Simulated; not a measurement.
# CoCl2, rutile type: one geometry, two states

Aim: solve CoCl2, rutile type (a borrowed structure type, volume estimated) from each of its saved states, at one geometry and mesh, and see which is lowest and how they differ.

Method: DFT, r2SCAN, plane waves, PAW.

### 1 Geometry

It takes space group P4_2/mnm (No. 136, tetragonal). Conventional cell: a = 5.711 Å, b = 5.711 Å, c = 3.754 Å, α = 90.00°, β = 90.00°, γ = 90.00°. Co (site symmetry mmm) is surrounded by 6 Cl at 2.46 Å. Cl (site symmetry m2m) has 3 Co at 2.46 Å as nearest neighbours.

Its coordinates follow in the input file.

The states: A, Co1 up, Co2 up (collinear spin); B, Co1 up, Co2 down (collinear spin). Each run reads its own saved solution as saved_state.

### 2 State A: the run

Input file input.yaml:

```yaml
crystal:
  lattice:
    - [5.71112574, 0.0, 0.0]
    - [0.0, 5.71112574, 0.0]
    - [0.0, 0.0, 3.75421808]
  atoms:
    - { symbol: Co, position: [0.0, 0.0, 0.0], spin: 3.0 }
    - { symbol: Co, position: [0.5, 0.5, 0.5], spin: 3.0 }
    - { symbol: Cl, position: [0.304, 0.304, 0.0] }
    - { symbol: Cl, position: [0.696, 0.696, 0.0] }
    - { symbol: Cl, position: [0.804, 0.196, 0.5] }
    - { symbol: Cl, position: [0.196, 0.804, 0.5] }
kpoints:
  mp_grid: { grid: [4, 4, 6], shift: [0, 0, 0] }
magnetization:
  spin_polarized: true
scf:
  occupations: { method: gaussian, width: 0.0165 }
  lower_state_search: "off"
  max_iter: 200
hamiltonian:
  pseudopotentials: { kind: paw }
  xc: r2scan
basis:
  ecutwfc: 500
  fft_grid_basis: typed
output:
  forces: true
  stress: true
  eigenvalues: true
  bader: true
  populations: true
  elf: true
  write_potential: true
  volumetric_format: npy
  dos:
    e_range: [-12, 8]
    de: 0.05
    projected: { site_lists: { Cl: [Cl], Co: [Co] } }
checkpoint:
  read: saved_state
```

### 4 State B: the run

Changes to input.yaml since step 2:

```diff
@@ -7,3 +7,3 @@
     - { symbol: Co, position: [0.0, 0.0, 0.0], spin: 3.0 }
-    - { symbol: Co, position: [0.5, 0.5, 0.5], spin: 3.0 }
+    - { symbol: Co, position: [0.5, 0.5, 0.5], spin: -3.0 }
     - { symbol: Cl, position: [0.304, 0.304, 0.0] }
@@ -14,2 +14,16 @@
   mp_grid: { grid: [4, 4, 6], shift: [0, 0, 0] }
+  band_path:
+    path:
+      - [0.0, 0.0, 0.0]
+      - [0.0, 0.5, 0.0]
+      - [0.5, 0.5, 0.0]
+      - [0.0, 0.0, 0.0]
+      - [0.0, 0.0, 0.5]
+      - [0.0, 0.5, 0.5]
+      - [0.5, 0.5, 0.5]
+      - [0.0, 0.0, 0.5]
+      - [0.0, 0.5, 0.0]
+      - [0.0, 0.5, 0.5]
+      - [0.5, 0.5, 0.0]
+    npoints: 6
 magnetization:
```

(Steps that only read results are left out.)

Q: Predict the outcome of this session. Wanted: for each run, free energy; largest site moment; size of the net moment; gap; pressure; largest force.

As calculated:

| state | free energy (meV/atom) | largest site moment (μB) | size of the net moment (μB/cell) | gap (eV) | pressure (GPa) | largest force (eV/Å) | SCF cycles |
| --- | --- | --- | --- | --- | --- | --- | --- |
| A | 12.3 | 2.64 | 6.00 | 1.29 | -1.5 | 0.01 | 9 |
| B | 0.0 | 2.59 | 0.00 | 1.46 | -1.7 | 0.03 | 10 |

State B wins by 12.3 meV per atom over A. Gaps that take in a band path and gaps read on the mesh alone aren't sampled alike. Every run converged, so convergence alone does not show that a state is the lowest.

Limits of this run: gaps of Fe, Co and Ni magnets can come out low on these datasets.

Run times: of two timed runs behind this (inputs of 6 atoms), the shorter took 96 s of wall time and the longer 2.5 min, on one thread (processor not recorded). The program was a development build.
